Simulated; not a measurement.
# interstitial Cu in Y: molecular dynamics

The plan is to see whether the interstitial stays in its void or moves on. The start is relaxed first. Runs: 80 steps of 4.5 fs at constant energy, with velocities drawn for 1800 K; 120 steps of 4.5 fs under a Nosé-Hoover thermostat at 1260 K. The host cell (hcp) has 16 atoms; the extra atom is the last.

Method: DFT r2SCAN, plane waves, PAW, scalar-relativistic, no spin polarisation.

**1. The structure to begin with**

The cell holds 17 atoms (CuY16): a = 7.300 Å, b = 6.322 Å, c = 11.468 Å, α = 90.00°, β = 90.00°, γ = 90.00°.

Its coordinates follow in the input file.

**2. Relaxing the start**

Input file input.yaml:

```yaml
crystal:
  lattice:
    - [-3.65, -6.321985, 0.0]
    - [5.475, -3.160993, 0.0]
    - [0.0, 0.0, 11.4683]
  atoms:
    - { symbol: "Y", position: [0.75, 0.5, 0.0] }
    - { symbol: "Y", position: [0.5, 0.3333333, 0.25] }
    - { symbol: "Y", position: [0.75, 0.5, 0.5] }
    - { symbol: "Y", position: [0.5, 0.3333333, 0.75] }
    - { symbol: "Y", position: [0.5, 0.0, 0.0] }
    - { symbol: "Y", position: [0.25, 0.8333333, 0.25] }
    - { symbol: "Y", position: [0.5, 0.0, 0.5] }
    - { symbol: "Y", position: [0.25, 0.8333333, 0.75] }
    - { symbol: "Y", position: [0.25, 0.5, 0.0] }
    - { symbol: "Y", position: [0.0, 0.3333333, 0.25] }
    - { symbol: "Y", position: [0.25, 0.5, 0.5] }
    - { symbol: "Y", position: [0.0, 0.3333333, 0.75] }
    - { symbol: "Y", position: [0.0, 0.0, 0.0] }
    - { symbol: "Y", position: [0.75, 0.8333333, 0.25] }
    - { symbol: "Y", position: [0.0, 0.0, 0.5] }
    - { symbol: "Y", position: [0.75, 0.8333333, 0.75] }
    - { symbol: Cu, position: [0.752832, 0.5097858, 0.8057575] }
basis:
  ecutwfc: 500.0
kpoints:
  mp_grid: { grid: [2, 2, 1] }
hamiltonian:
  xc: r2scan
scf:
  occupations: { method: fermi_dirac, width: 0.1 }
  lower_state_search: "off"
relax:
  f_tol: 0.08
  max_steps: 25
  adjacent_minimum: "off"
output:
  write_density: true
  write_potential: true
  elf: true
  volumetric_format: npy
```

The run is started by

```bash
> dft run input.yaml --threads 4 --pin off --max-ram 10240MiB --backend cpu --events-out ev --progress --plain --runs-dir out
```

Log (excerpt; [...] marks lines left out):

```text
Warning: RAYON_NUM_THREADS=4 ignored (pool sized by the plan → 4); use --threads N
[...]
Pseudopotentials: kind: paw
Pseudopotential: Y, paw, valence charge 11, recommended cutoff 500 eV (meta_gga), Y.paw
Pseudopotential: Cu, paw, valence charge 19, recommended cutoff 500 eV (meta_gga), Cu.paw
Functional definition: r2SCAN
[...]
Crystal: 17 atoms, lattice volume = 529.268 Å³
Basis set: ecut = 500 eV, 13469 PW (Γ), exchange–correlation on 216×192×360 points (64 copies of the dense FFT grid, shifted against one another)
Bands: 117, of which v1, the nominal top of the filled ones, is band 98 counted from 1 (97 counted from 0)
Symmetry: 1 space group operations
[...]
relax step  10: F+E_penalty+E_count = -68385.93269242 eV  Δ(F+E_penalty+E_count) = -7.162e-2 eV  max|allowed force component| = 1.719e-1 eV/Å  Δτ_max = 0.2000 Å  (8 SCF iters, dr2 threshold 1.22e-5 eV, accepted)
[...]
relax step  13: F+E_penalty+E_count = -68386.05133048 eV  Δ(F+E_penalty+E_count) = -1.602e-6 eV  max|allowed force component| = 5.681e-2 eV/Å  Δτ_max = 0.0000 Å  (5 SCF iters, accepted)
[...]
relax step  14: F+E_penalty+E_count = -68386.05450911 eV  Δ(F+E_penalty+E_count) = -3.179e-3 eV  max|allowed force component| = 1.683e-1 eV/Å  Δτ_max = 0.1812 Å  (11 SCF iters, accepted)
[...]
relax step  15: F+E_penalty+E_count = -68386.06820000 eV  Δ(F+E_penalty+E_count) = -1.369e-2 eV  max|allowed force component| = 7.891e-2 eV/Å  Δτ_max = 0.0652 Å  (7 SCF iters, dr2 threshold 2.83e-5 eV, accepted)
[...]
```

**3. More of the same log: start relaxed**

The log, continued:

```text
relax step  16: F+E_penalty+E_count = -68386.06820640 eV  Δ(F+E_penalty+E_count) = -6.405e-6 eV  max|allowed force component| = 7.942e-2 eV/Å  Δτ_max = 0.0000 Å  (5 SCF iters, accepted)
NSCF: frozen V_eff on 4 k-points
the band table was solved once a step of the walk had ended and its energy, with any forces and stress, was formed, with the checks that follow a solve (1753 applications of the Hamiltonian). They found nothing against the state; the energy, forces and stress were not computed again (output.eigenvalues in the input reference)
preconditioner: auto → Kerker (q_TF=auto, 2.310 Å⁻¹)  [metal: Δε(μ)=0.045 eV  Ē_g=2.668 eV  σ=0.100 eV  W_gap=0.11  n_scr=116 (ndim 8)  ℏωp=12.4 eV  f_vac=0.000  D(μ)=24.35/eV (n_scr^D=216)]
NSCF: frozen V_eff on 4 k-points
the band table was solved once a step of the walk had ended and its energy, with any forces and stress, was formed, with the checks that follow a solve (1761 applications of the Hamiltonian). They found nothing against the state; the energy, forces and stress were not computed again (output.eigenvalues in the input reference)
Free energy (F): -68386.068206 eV
Harris-Foulkes:  -68386.068206 eV  (|F-HF|=8.92e-9)
Internal energy: -68385.259452 eV  (E = F + TS)
E sigma→0 (E₀):  -68385.663829 eV
Entropy (-TS):   -0.808754 eV (-47.574 meV/atom)
Fermi energy:    9.753576 eV
--- Per-component energies (eV) ---
  E_band       = -2549.847720
[...]
  E_kinetic    = 5172.034092
  E_local      = -16811.641270  (includes V_loc(G=0)·N_el)
  E_nonlocal   = 1188.631820
  E_hartree    = 6321.946260
  E_xc         = -2764.354867
  E_vxc        = -3667.993612  (∫ρ·V_xc dr)
  E_paw        = -47141.018158  (= ΣΔE_a)
  E_vpaw       = -1278.105299  (= ΣTr[D̂ρ^β])
  E_aug_tail   = 0.000198  (compensation charges beyond the density's cutoff)
  E_vtau       = 203.322818  (kinetic-family band-sum trace: ∫τ·v_τ [+ j·A + Jᵃ·Aᵃ] dr)
  E_ewald      = -14348.093164
  E_core_change = -2.764363  (= ΣΔE_core)
  E_smearing   = -0.808754  (= −TS)
  E_closure    = -0.000000  (closes the sum)
  Σ components = -68386.068206   (vs F -68386.068206, Δ=0.00e0)
--- Forces (eV/Å), atoms counted from 1 ---
  atom   1  Y      0.04211266     0.02851601     0.05747879
  atom   2  Y     -0.00303607    -0.01122798    -0.00764776
  atom   3  Y      0.02661645    -0.00610595     0.00813062
  atom   4  Y     -0.02095811    -0.00710752     0.00398393
  atom   5  Y     -0.00824936     0.03960838     0.01837010
  atom   6  Y      0.00012891     0.00104830    -0.00513824
  atom   7  Y     -0.00406945     0.00243217     0.00205700
  atom   8  Y      0.01448585     0.01252304    -0.00492183
  atom   9  Y     -0.00813055    -0.03631401    -0.00883124
  atom  10  Y     -0.02359377     0.00336113     0.00626070
  atom  11  Y      0.00298836    -0.01880207    -0.00633672
  atom  12  Y     -0.03507492     0.06898534    -0.02554620
  atom  13  Y      0.01015195     0.00424948    -0.00856959
  atom  14  Y     -0.02694900    -0.00470513    -0.00045078
  atom  15  Y      0.02292582     0.01719288     0.02185322
  atom  16  Y      0.02865855    -0.07941034    -0.01131182
  atom  17  Cu    -0.01798671    -0.01421535    -0.03937447
  max |Σ_I F_I| component: 2.84e-5 eV/Å
--- Band table (eV) ---
  k-point 0: bands = ["-107.4001", "-63.2692", "-63.2133", "-63.1429", "-34.5683", "-34.5544", "-34.5031", "-34.4792", "-34.4566", "-34.4531", "-34.4372", "-34.4116", "-34.3976", "-34.3870", "-34.3804", "-34.3564", "-34.3362", "-34.3328", "-34.2816", "-34.2532", "-14.1597", "-14.1191", "-14.1131", "-14.0888", "-14.0623", "-14.0416", "-14.0414", "-13.9995", "-13.9765", "-13.9543", "-13.9524", "-13.9442", "-13.9191", "-13.9057", "-13.8888", "-13.8815", "-13.8785", "-13.8382", "-13.8347", "-13.8081", "-13.7949", "-13.7874", "-13.7747", "-13.7636", "-13.7342", "-13.7218", "-13.7137", "-13.6947", "-13.6879", "-13.6861", "-13.6636", "-13.6436", "-13.6373", "-13.6322", "-13.6120", "-13.6041", "-13.5863", "-13.5833", "-13.5793", "-13.5616", "-13.5510", "-13.5366", "-13.5218", "-13.5199", "-13.5071", "-13.4902", "-13.4643", "-13.4540", "4.4676", "5.8152", "5.9587", "5.9909", "6.0640", "6.1258", "6.1623", "6.2485", "7.2718", "7.6877", "7.8152", "7.9631", "8.0165", "8.0315", "8.1698", "8.3011", "8.4624", "8.5255", "8.6497", "8.8207", "8.9483", "8.9979", "9.0721", "9.2208", "9.3260", "9.4457", "9.4896", "9.4987", "9.6170", "9.8324", "9.8549", "9.9791", "10.0038", "10.0955", "10.1488", "10.3142", "10.4105", "10.5189", "10.6052", "10.6465", "10.8175", "10.8245", "10.9340", "10.9673", "11.2532", "11.2957", "11.3092", "11.3659", "11.3907"]
  k-point 1: bands = ["-107.4001", "-63.2692", "-63.2133", "-63.1429", "-34.5662", "-34.5523", "-34.4999", "-34.4743", "-34.4645", "-34.4475", "-34.4344", "-34.4073", "-34.4050", "-34.3964", "-34.3759", "-34.3526", "-34.3378", "-34.3343", "-34.2875", "-34.2533", "-14.1358", "-14.1218", "-14.1011", "-14.0817", "-14.0606", "-14.0344", "-14.0302", "-14.0218", "-13.9623", "-13.9584", "-13.9399", "-13.9377", "-13.9239", "-13.9181", "-13.9094", "-13.8738", "-13.8674", "-13.8569", "-13.7963", "-13.7794", "-13.7650", "-13.7556", "-13.7485", "-13.7315", "-13.7215", "-13.7177", "-13.7044", "-13.6880", "-13.6795", "-13.6625", "-13.6601", "-13.6543", "-13.6487", "-13.6409", "-13.6313", "-13.6237", "-13.6150", "-13.6103", "-13.5908", "-13.5649", "-13.5603", "-13.5526", "-13.5428", "-13.5345", "-13.5243", "-13.5046", "-13.4928", "-13.4881", "5.3013", "5.9565", "5.9753", "5.9970", "6.0559", "6.1308", "6.1441", "6.6752", "7.1745", "7.2022", "7.3177", "7.7865", "7.8387", "8.0018", "8.0292", "8.0944", "8.1081", "8.4247", "8.5273", "8.6947", "8.7764", "8.7913", "8.9770", "9.2648", "9.3767", "9.4726", "9.5086", "9.6602", "9.7392", "9.8052", "9.8481", "9.9540", "10.0456", "10.1020", "10.1667", "10.2131", "10.2342", "10.3407", "10.5937", "10.7151", "10.8343", "10.9598", "11.0075", "11.0847", "11.1512", "11.2413", "11.2919", "11.3182", "11.4007"]
  k-point 2: bands = ["-107.4001", "-63.2692", "-63.2133", "-63.1429", "-34.5663", "-34.5531", "-34.5039", "-34.4792", "-34.4559", "-34.4511", "-34.4364", "-34.4192", "-34.3949", "-34.3901", "-34.3768", "-34.3553", "-34.3380", "-34.3338", "-34.2814", "-34.2533", "-14.1119", "-14.0881", "-14.0776", "-14.0732", "-14.0615", "-14.0401", "-14.0066", "-13.9989", "-13.9624", "-13.9505", "-13.9289", "-13.9163", "-13.9029", "-13.8984", "-13.8903", "-13.8827", "-13.8613", "-13.8291", "-13.8254", "-13.8183", "-13.8081", "-13.7918", "-13.7754", "-13.7594", "-13.7419", "-13.7378", "-13.7315", "-13.7071", "-13.6967", "-13.6944", "-13.6803", "-13.6708", "-13.6467", "-13.6348", "-13.6278", "-13.6213", "-13.6047", "-13.5910", "-13.5882", "-13.5802", "-13.5653", "-13.5521", "-13.5435", "-13.5290", "-13.5088", "-13.4874", "-13.4805", "-13.4579", "5.1073", "5.7122", "5.9449", "5.9727", "6.0573", "6.1350", "6.1642", "6.5002", "6.9964", "7.0306", "7.1085", "8.1382", "8.3912", "8.5462", "8.5945", "8.6600", "8.7209", "8.7727", "8.8388", "8.9272", "8.9839", "9.0277", "9.1090", "9.1937", "9.2711", "9.4582", "9.5825", "9.6234", "9.6310", "9.7531", "9.7976", "9.8871", "9.9518", "10.0344", "10.1520", "10.2119", "10.2468", "10.2978", "10.3516", "10.4051", "10.5884", "10.6776", "10.8052", "10.9064", "11.0015", "11.1242", "11.1516", "11.1809", "11.3048"]
  k-point 3: bands = ["-107.4001", "-63.2692", "-63.2133", "-63.1429", "-34.5650", "-34.5515", "-34.4999", "-34.4733", "-34.4659", "-34.4450", "-34.4317", "-34.4124", "-34.4053", "-34.3960", "-34.3769", "-34.3498", "-34.3397", "-34.3362", "-34.2875", "-34.2533", "-14.0859", "-14.0380", "-14.0354", "-14.0233", "-14.0209", "-14.0074", "-14.0010", "-13.9955", "-13.9852", "-13.9615", "-13.9505", "-13.9441", "-13.9260", "-13.9236", "-13.9089", "-13.8974", "-13.8799", "-13.8717", "-13.8401", "-13.8256", "-13.7916", "-13.7659", "-13.7557", "-13.7447", "-13.7360", "-13.7235", "-13.7156", "-13.7079", "-13.6925", "-13.6874", "-13.6674", "-13.6506", "-13.6454", "-13.6404", "-13.6362", "-13.6262", "-13.6176", "-13.6047", "-13.6000", "-13.5818", "-13.5739", "-13.5618", "-13.5486", "-13.5364", "-13.5287", "-13.5099", "-13.4937", "-13.4822", "5.5859", "5.9598", "5.9692", "6.0381", "6.1307", "6.1413", "6.7666", "6.7739", "6.9036", "7.2994", "7.6412", "7.6960", "7.7233", "7.7801", "7.8246", "7.8628", "7.9060", "8.7678", "8.9626", "9.0145", "9.1204", "9.1363", "9.1908", "9.2621", "9.3165", "9.4078", "9.4739", "9.5359", "9.6468", "9.6845", "9.8403", "9.9140", "9.9458", "10.0013", "10.0459", "10.1204", "10.1642", "10.2963", "10.4289", "10.6016", "10.7224", "10.7765", "10.8333", "10.9670", "11.0393", "11.1055", "11.1425", "11.1620", "11.2123"]
--- Relaxed structure (16 steps of the walk, 16 accepted, 0 SCFs on fresh bases) ---
  F+E_penalty+E_count = -68386.06820640 eV   max|allowed force component| = 7.942e-2 eV/Å
  atoms:
    - { symbol: Y, position: [0.7181572743288387, 0.5140826280813382, 0.031070668619273434] }
    - { symbol: Y, position: [0.48040980427805957, 0.31949595025810257, 0.25172383094944334] }
    - { symbol: Y, position: [0.7515087509492998, 0.4799384433830348, 0.508235058623395] }
    - { symbol: Y, position: [0.5486093446664806, 0.3672344545087236, 0.7692074077548468] }
    - { symbol: Y, position: [0.47672241132163884, -0.013291368828820732, -0.010605176030163654] }
    - { symbol: Y, position: [0.2274110662211295, 0.832493659841804, 0.227707199424025] }
    - { symbol: Y, position: [0.46709549570130615, 0.0257331381998247, 0.5064013571980529] }
    - { symbol: Y, position: [0.23085298496563567, 0.7936542319017037, 0.7542916148980867] }
    - { symbol: Y, position: [0.21670212252600596, 0.4712267015329574, 0.0015294708809737714] }
    - { symbol: Y, position: [-0.017819262504373184, 0.33643840504370837, 0.2603603501796394] }
    - { symbol: Y, position: [0.2690051546729253, 0.5253344143195977, 0.48619115246980993] }
    - { symbol: Y, position: [0.07632532915598268, 0.272719642949795, 0.7167890050646364] }
    - { symbol: Y, position: [-0.04511116506456563, 0.00412025289991565, -0.011564042242661996] }
    - { symbol: Y, position: [0.7195269296475993, 0.831683598131891, 0.2612227746718132] }
    - { symbol: Y, position: [-0.007659451365207293, -0.024684212718626784, 0.4830978248185486] }
    - { symbol: Y, position: [0.7277554117619055, 0.8707945702883007, 0.7292804797571019] }
    - { symbol: Cu, position: [0.9133397987373385, 0.5694776902067514, 0.8408185229631804] }
```

Wall time 4.2 min (4 threads of Intel Xeon Platinum 8488C (Sapphire Rapids), shared host); peak memory 2.6 GiB.

Relaxation path:

```tsv
step	energy from step 1 (eV/cell)	largest force component (eV/Å)
1	0.0000	5.3631
2	-2.4960	2.0739
3	-3.3593	0.4844
4	-3.5117	0.1319
5	-3.5862	0.3641
6	-3.7004	0.4272
7	-3.8148	0.3237
8	-3.9061	0.2447
9	-3.9865	0.1644
10	-4.0581	0.1719
11	-4.1281	0.1370
12	-4.1768	0.0569
13	-4.1768	0.0568
14	-4.1800	0.1683
15	-4.1937	0.0789
16	-4.1937	0.0794
```

Step 1 is the start. Steps 13, 16 solve the same geometry again.

Largest move: Cu17, 1.29 Å.

**4. Run 1**

80 steps of 4.5 fs at constant energy, with velocities drawn for 1800 K, from the relaxed start.

Input file input.yaml:

```yaml
crystal:
  lattice:
    - [-3.65, -6.321985, 0.0]
    - [5.475, -3.160993, 0.0]
    - [0.0, 0.0, 11.4683]
  atoms:
    - { symbol: "Y", position: [0.71815727, 0.51408263, 0.03107067] }
    - { symbol: "Y", position: [0.4804098, 0.31949595, 0.25172383] }
    - { symbol: "Y", position: [0.75150875, 0.47993844, 0.50823506] }
    - { symbol: "Y", position: [0.54860934, 0.36723445, 0.76920741] }
    - { symbol: "Y", position: [0.47672241, -0.01329137, -0.01060518] }
    - { symbol: "Y", position: [0.22741107, 0.83249366, 0.2277072] }
    - { symbol: "Y", position: [0.4670955, 0.02573314, 0.50640136] }
    - { symbol: "Y", position: [0.23085298, 0.79365423, 0.75429161] }
    - { symbol: "Y", position: [0.21670212, 0.4712267, 0.00152947] }
    - { symbol: "Y", position: [-0.01781926, 0.33643841, 0.26036035] }
    - { symbol: "Y", position: [0.26900515, 0.52533441, 0.48619115] }
    - { symbol: "Y", position: [0.07632533, 0.27271964, 0.71678901] }
    - { symbol: "Y", position: [-0.04511117, 0.00412025, -0.01156404] }
    - { symbol: "Y", position: [0.71952693, 0.8316836, 0.26122277] }
    - { symbol: "Y", position: [-0.00765945, -0.02468421, 0.48309782] }
    - { symbol: "Y", position: [0.72775541, 0.87079457, 0.72928048] }
    - { symbol: Cu, position: [0.9133398, 0.56947769, 0.84081852] }
basis:
  ecutwfc: 500.0
kpoints:
  mp_grid: { grid: [2, 2, 1] }
hamiltonian:
  xc: r2scan
scf:
  occupations: { method: fermi_dirac, width: 0.1 }
  lower_state_search: "off"
md:
  timestep: 4.5
  n_steps: 80
  ensemble: nve
  temperature: 1800.0
  initial_velocities: maxwell_boltzmann
  seed: 587763
```

The run is started by

```bash
> dft run input.yaml --threads 4 --pin off --max-ram 10240MiB --backend cpu --events-out ev --progress --plain --runs-dir out
```

Log (excerpt; [...] marks lines left out):

```text
Warning: md: disabling space-group detection — thermal motion breaks the input geometry's symmetry, so no spatial operation reduces the k-mesh or symmetrises the density; time reversal is kept, so that k and −k are solved as one point where they differ and the mesh holds both, and exact [...]
Warning: RAYON_NUM_THREADS=4 ignored (pool sized by the plan → 4); use --threads N
[...]
[... 3 set-up lines as earlier in the session ...]
[...]
md step     8: t =    36.00 fs  T =   923.6 K  F+E_penalty+E_count = -68384.24710225 eV  E_kin = 1.910066 eV  conserved = -68382.33703627 eV  (5 SCF iters)
[...]
md step    12: t =    54.00 fs  T =   659.6 K  F+E_penalty+E_count = -68383.70282229 eV  E_kin = 1.364203 eV  conserved = -68382.33861942 eV  (6 SCF iters)
[...]
md step    15: t =    67.50 fs  T =   619.3 K  F+E_penalty+E_count = -68383.62004388 eV  E_kin = 1.280875 eV  conserved = -68382.33916929 eV  (5 SCF iters)
md step    16: t =    72.00 fs  T =   620.3 K  F+E_penalty+E_count = -68383.62200699 eV  E_kin = 1.282867 eV  conserved = -68382.33914037 eV  (5 SCF iters)
```

**5. The log goes on: dynamics from the start**

The log, continued (excerpt; [...] marks lines left out):

```text
md step    17: t =    76.50 fs  T =   627.1 K  F+E_penalty+E_count = -68383.63612924 eV  E_kin = 1.296992 eV  conserved = -68382.33913759 eV  (5 SCF iters)
[...]
md step    33: t =   148.50 fs  T =   873.2 K  F+E_penalty+E_count = -68384.14580115 eV  E_kin = 1.806018 eV  conserved = -68382.33978348 eV  (4 SCF iters)
[...]
  atom   4  Y     -0.31904176    -0.05879056     1.10029180
  atom   5  Y     -0.77183923    -0.09961104    -0.48764921
  atom   6  Y     -0.72418118    -0.37403550     0.50829588
  atom   7  Y      0.35694686    -0.47373824    -0.01608837
  atom   8  Y      0.09591841     0.12743033     0.01131672
[...]
--- MD trajectory: 80 steps, t = 0.0 → 360.0 fs ---
  final state: T = 799.0 K   F+E_penalty+E_count = -68383.99190420 eV   E_kin = 1.652397 eV
  conserved energy: peak-to-peak 8.577e-3 eV (5.045e-4 eV/atom) over 360.0 fs
```

It took 16 min on 4 threads of Intel Xeon Platinum 8488C (Sapphire Rapids), shared host; peak memory 2.6 GiB.

**6. Frames and traces**

One step in 5; energies are changes from step 0; msd is the mean square displacement from the start, the centre of mass held:

```tsv
time (fs)	T (K)	potential energy change (meV/atom)	total energy change (meV/atom)	msd Y (Å²)	msd Cu (Å²)
0.0	1800	0.0	0.00	0.000	0.000
22.5	1345	55.6	0.27	0.021	0.045
45.0	747	128.5	0.48	0.068	0.070
67.5	619	144.0	0.37	0.110	0.022
90.0	676	137.1	0.36	0.134	0.018
112.5	780	124.5	0.33	0.141	0.095
135.0	842	116.9	0.35	0.138	0.197
157.5	888	111.3	0.32	0.137	0.246
180.0	851	115.8	0.32	0.139	0.231
202.5	743	129.0	0.39	0.143	0.186
225.0	745	128.7	0.41	0.140	0.131
247.5	930	106.2	0.33	0.130	0.090
270.0	1071	88.9	0.27	0.119	0.107
292.5	994	98.4	0.35	0.116	0.164
315.0	901	109.7	0.37	0.123	0.162
337.5	883	111.9	0.32	0.136	0.082
360.0	799	122.1	0.35	0.148	0.025
```

time (fs), T (K) and a bar:
```
      0.0       1800 ##############################
     13.5       1619 #########################
     31.5       1049 ###########
     45.0        747 ###
     63.0        625 
     76.5        627 
     94.5        698 ##
    108.0        762 ###
    126.0        820 #####
    139.5        852 ######
    157.5        888 #######
    171.0        880 #######
    189.0        807 #####
    202.5        743 ###
    220.5        728 ###
    234.0        804 #####
    252.0        972 #########
    265.5       1061 ###########
    283.5       1044 ###########
    297.0        968 #########
    315.0        901 #######
    328.5        892 #######
    346.5        860 ######
    360.0        799 ####
```

Pair distribution over the second half of the run:

```tsv
r (Å)	g Y–Y	g Y–Cu
0.68	0.00	0.00
0.84	0.00	0.00
1.00	0.00	0.00
1.16	0.00	0.00
1.32	0.00	0.00
1.48	0.00	0.00
1.64	0.00	0.00
1.80	0.00	0.00
1.96	0.00	0.00
2.12	0.00	0.00
2.28	0.00	0.00
2.44	0.00	0.90
2.60	0.00	3.58
2.76	0.07	3.82
2.92	0.15	1.37
3.08	0.54	1.83
```

First peaks of g(r) that rise above 1 (not always the tallest), and, where a minimum follows, the mean number of second-named atoms round a first-named one up to the next minimum:

```tsv
pair	peak (Å)	height	minimum (Å)	neighbours
Y–Cu	2.68	4.5	-	-
```

(Part 1 of 2 ends here.)
